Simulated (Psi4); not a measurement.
# SnF4 (SMILES [F][Sn]([F])([F])[F]) at MP2/def2-TZVPD (density fitting, core potential, density fitting for correlation, sweep point 4)

Aim: the vertical electron affinity of SnF4 at MP2/def2-TZVPD (density fitting, core potential, density fitting for correlation, sweep point 4), from 2 runs. The job is set up through a Python script.

Program for the calculation: Psi4 1.11.

**1. Starting point**

SnF4 has 5 atoms, charge 0, and is taken as a singlet. As SMILES, `[F][Sn]([F])([F])[F]`. Geometry: relaxed at PBE0-D4/def2-TZVP.

Bond lengths: F1–Sn2 1.876 Å, Sn2–F3 1.876 Å, Sn2–F4 1.876 Å, Sn2–F5 1.876 Å. Angles: F1–Sn2–F3 109.5°, F1–Sn2–F4 109.5°, F1–Sn2–F5 109.5°, F3–Sn2–F4 109.5°, F3–Sn2–F5 109.5°, F4–Sn2–F5 109.5°.

**2. A single-point energy at MP2/def2-TZVPD (density fitting, core potential, density fitting for correlation, sweep point 4)**

File job.py:

```python
import psi4

psi4.set_memory(1600000000)
psi4.set_num_threads(1)
psi4.core.set_output_file('psi4.out', False)

mol = psi4.geometry("""
F      0.24623131    -1.64670734     3.13070927
Sn     0.01870829    -0.02777897    -0.01568473
F     -2.42905396     2.53223301     0.14758761
F     -0.90253320    -2.38823588    -2.49595027
F      3.16056694     1.39121637    -0.84508552
units bohr
symmetry c1
""")

options = {'basis': 'def2-TZVPD', 'puream': True, 'scf_type': 'df', 'num_frozen_docc': 8}
psi4.set_options(options)

result = psi4.energy('mp2', molecule=mol)
print('E =', round(result, 9))
for k, v in sorted(psi4.core.scalar_variables().items()):
    print(f'{k:45s} {v:18.10f}')
```

The run is started by

```sh
python job.py
```

psi4.out:

```text
[...]
    !!!  WARNING: ECP capability is in beta. Please check occupations closely.  !!!
[...]
  Running in c1 symmetry.
[...]
  Nuclear repulsion =  307.301543268567912
[...]
  Multiplicity = 1
[...]
  Nalpha       = 29
  Nbeta        = 29
[...]
    Number of basis functions: 216
[...]
   @DF-RHF iter   1:  -611.23729110731142   -2.63078e+00   3.45615e-03 ADIIS/DIIS
[...]
   @DF-RHF iter  10:  -611.40690375830150   -6.49152e-11   6.79330e-09 DIIS
[...]
    Orbital Energies [Eh]
    ---------------------
    Doubly Occupied:
       1A    -26.313613     2A    -26.313599     3A    -26.313595
       4A    -26.313586     5A     -5.984218     6A     -4.177859
       7A     -4.177858     8A     -4.177852     9A     -1.609646
      10A     -1.609633    11A     -1.609620    12A     -1.599340
      13A     -1.445108    14A     -1.445101    15A     -1.423418
      16A     -1.423402    17A     -1.423401    18A     -0.789878
      19A     -0.705100    20A     -0.705084    21A     -0.705081
      22A     -0.672836    23A     -0.672826    24A     -0.663724
      25A     -0.663719    26A     -0.663711    27A     -0.652879
      28A     -0.652867    29A     -0.652863
[...]
  @DF-RHF Final Energy:  -611.40690375830150
   => Energetics <=
    Nuclear Repulsion Energy =            307.3015432685679116
    One-Electron Energy =               -1546.2940644104805870
    Two-Electron Energy =                 627.5856173836111793
    Total Energy =                       -611.4069037583014961
[...]
 Multipole Moments:
 ------------------------------------------------------------------------------------
     Multipole            Electronic (a.u.)      Nuclear  (a.u.)        Total (a.u.)
 ------------------------------------------------------------------------------------
 L = 1.  Multiply by 2.5417464519 to convert [e a0] to [Debye]
 Dipole X            :         -0.0015310            0.0012755           -0.0002555
 Dipole Y            :          0.0014975           -0.0012756            0.0002218
 Dipole Z            :         -0.0000086            0.0000000           -0.0000086
 Magnitude           :                                                    0.0003385
[...]
```

The script printed:

```text
E = -612.731526899
CURRENT CORRELATION ENERGY                         -1.3246231409
CURRENT ENERGY                                   -612.7315268992
CURRENT REFERENCE ENERGY                         -611.4069037583
CUSTOM SCS-MP2 CORRELATION ENERGY                  -1.2623173036
CUSTOM SCS-MP2 TOTAL ENERGY                      -612.6692210619
DD SOLVATION ENERGY                                 0.0000000000
HF KINETIC ENERGY                                 481.0329795911
HF POTENTIAL ENERGY                             -1092.4398833494
HF TOTAL ENERGY                                  -611.4069037583
HF VIRIAL RATIO                                     2.2710290764
MP2 CORRELATION ENERGY                             -1.3246231409
MP2 DOUBLES ENERGY                                 -1.3246231409
MP2 OPPOSITE-SPIN CORRELATION ENERGY               -0.9470495269
MP2 SAME-SPIN CORRELATION ENERGY                   -0.3775736140
MP2 SINGLES ENERGY                                 -0.0000000000
MP2 TOTAL ENERGY                                 -612.7315268992
NUCLEAR REPULSION ENERGY                          307.3015432686
ONE-ELECTRON ENERGY                             -1546.2940644105
PCM POLARIZATION ENERGY                             0.0000000000
PE ENERGY                                           0.0000000000
SCF ITERATION ENERGY                             -611.4069037583
SCF ITERATIONS                                     10.0000000000
SCF TOTAL ENERGY                                 -611.4069037583
SCS-MP2 CORRELATION ENERGY                         -1.2623173036
SCS-MP2 TOTAL ENERGY                             -612.6692210619
TWO-ELECTRON ENERGY                               627.5856173836
```

It took 8.1 s on 1 thread of Intel Xeon Platinum 8375C at 2.90GHz (Ice Lake), shared host; peak memory 0.44 GiB.

**3. The doublet anion at the same level**

File job.py:

```python
import psi4

psi4.set_memory('1600 MB')
psi4.set_num_threads(1)
psi4.core.set_output_file('psi4.out', False)

mol = psi4.geometry("""
-1 2
F      0.24623131    -1.64670734     3.13070927
Sn     0.01870829    -0.02777897    -0.01568473
F     -2.42905396     2.53223301     0.14758761
F     -0.90253320    -2.38823588    -2.49595027
F      3.16056694     1.39121637    -0.84508552
units bohr
symmetry c1
""")

psi4.set_options(dict(basis='def2-TZVPD', reference='uhf', puream=True, scf_type='df', num_frozen_docc=8, maxiter=100))

e = psi4.energy("mp2")
print('E =', round(e, 9))
for k, v in sorted(psi4.core.scalar_variables().items()):
    print(f'{k:45s} {v:18.10f}')
```

The run is started by

```sh
python job.py
```

psi4.out:

```text
[...]
    !!!  WARNING: ECP capability is in beta. Please check occupations closely.  !!!
[...]
  Running in c1 symmetry.
[...]
  Nuclear repulsion =  307.301543268567912
[...]
  Multiplicity = 2
[...]
  Nalpha       = 30
  Nbeta        = 29
[...]
    Number of basis functions: 216
[...]
   @DF-UHF iter   1:  -611.17106551317443   -2.56455e+00   4.00863e-03 ADIIS/DIIS
[...]
   @DF-UHF iter  14:  -611.42221806579482   -1.62572e-11   3.61064e-09 DIIS
[...]
   @S^2 Observed:                7.548965340E-01
[...]
    Orbital Energies [Eh]
    ---------------------
    Alpha Occupied:
       1A    -26.078605     2A    -26.078603     3A    -26.078598
       4A    -26.078592     5A     -5.712028     6A     -3.901712
       7A     -3.901712     8A     -3.901707     9A     -1.384315
      10A     -1.384308    11A     -1.384295    12A     -1.379588
      13A     -1.171547    14A     -1.171543    15A     -1.157234
      16A     -1.157223    17A     -1.157223    18A     -0.577482
      19A     -0.490477    20A     -0.490460    21A     -0.490456
      22A     -0.444751    23A     -0.444739    24A     -0.439535
      25A     -0.439525    26A     -0.439523    27A     -0.435134
      28A     -0.435129    29A     -0.435126    30A     -0.033983
    Alpha Virtual:
[...]
  @DF-UHF Final Energy:  -611.42221806579482
   => Energetics <=
    Nuclear Repulsion Energy =            307.3015432685679116
    One-Electron Energy =               -1560.4126816840530410
    Two-Electron Energy =                 641.6889203496903065
    Total Energy =                       -611.4222180657948229
  UHF NO Occupations:
  HONO-2 :   28  A 1.9993384
  HONO-1 :   29  A 1.9993382
  HONO-0 :   30  A 1.0000000
  LUNO+0 :   31  A 0.0006618
  LUNO+1 :   32  A 0.0006616
[...]
 Multipole Moments:
 ------------------------------------------------------------------------------------
     Multipole            Electronic (a.u.)      Nuclear  (a.u.)        Total (a.u.)
 ------------------------------------------------------------------------------------
 L = 1.  Multiply by 2.5417464519 to convert [e a0] to [Debye]
 Dipole X            :         -0.0013701            0.0012755           -0.0000945
 Dipole Y            :          0.0012010           -0.0012756           -0.0000747
 Dipole Z            :         -0.0000425            0.0000000           -0.0000425
 Magnitude           :                                                    0.0001277
[...]
```

Standard output:

```text
E = -612.784114317
CURRENT CORRELATION ENERGY                         -1.3618962511
CURRENT ENERGY                                   -612.7841143169
CURRENT REFERENCE ENERGY                         -611.4222180658
CUSTOM SCS-MP2 CORRELATION ENERGY                  -1.2915956464
CUSTOM SCS-MP2 TOTAL ENERGY                      -612.7138137122
DD SOLVATION ENERGY                                 0.0000000000
HF KINETIC ENERGY                                 481.5719673913
HF POTENTIAL ENERGY                             -1092.9941854571
HF TOTAL ENERGY                                  -611.4222180658
HF VIRIAL RATIO                                     2.2696383084
MP2 CORRELATION ENERGY                             -1.3618962511
MP2 DOUBLES ENERGY                                 -1.3618962511
MP2 OPPOSITE-SPIN CORRELATION ENERGY               -0.9664964185
MP2 SAME-SPIN CORRELATION ENERGY                   -0.3953998326
MP2 SINGLES ENERGY                                 -0.0000000000
MP2 TOTAL ENERGY                                 -612.7841143169
NUCLEAR REPULSION ENERGY                          307.3015432686
ONE-ELECTRON ENERGY                             -1560.4126816841
PCM POLARIZATION ENERGY                             0.0000000000
PE ENERGY                                           0.0000000000
SCF ITERATION ENERGY                             -611.4222180658
SCF ITERATIONS                                     14.0000000000
SCF TOTAL ENERGY                                 -611.4222180658
SCS-MP2 CORRELATION ENERGY                         -1.2915956464
SCS-MP2 TOTAL ENERGY                             -612.7138137122
TWO-ELECTRON ENERGY                               641.6889203497
```

It took 11 s on 1 thread of Intel Xeon Platinum 8375C at 2.90GHz (Ice Lake), shared host; peak memory 0.44 GiB.

**4. Results**

At MP2/def2-TZVPD (density fitting, core potential, density fitting for correlation, sweep point 4), 8 core orbitals frozen:

```
                                                                 quantity          value
                                               singlet SnF4: total energy  -612.73153 Eh
                        singlet SnF4: HOMO energy (Hartree–Fock orbitals)      -17.77 eV
                        singlet SnF4: LUMO energy (Hartree–Fock orbitals)       -0.02 eV
                      singlet SnF4: HOMO–LUMO gap (Hartree–Fock orbitals)       17.74 eV
                singlet SnF4: correlation energy (8 core orbitals frozen)    -1324.6 mEh
                                              doublet anion: total energy  -612.78411 Eh
doublet anion: HOMO energy (Hartree–Fock orbitals) (highest over α and β)       -0.92 eV
 doublet anion: LUMO energy (Hartree–Fock orbitals) (lowest over α and β)        4.84 eV
               doublet anion: correlation energy (8 core orbitals frozen)    -1361.9 mEh
                         doublet anion: ⟨S²⟩ of the reference determinant          0.755
                        vertical electron affinity (to the doublet anion)       1.431 eV
```

At fixed nuclei the extra electron is bound by 1.43 eV (138 kJ/mol).
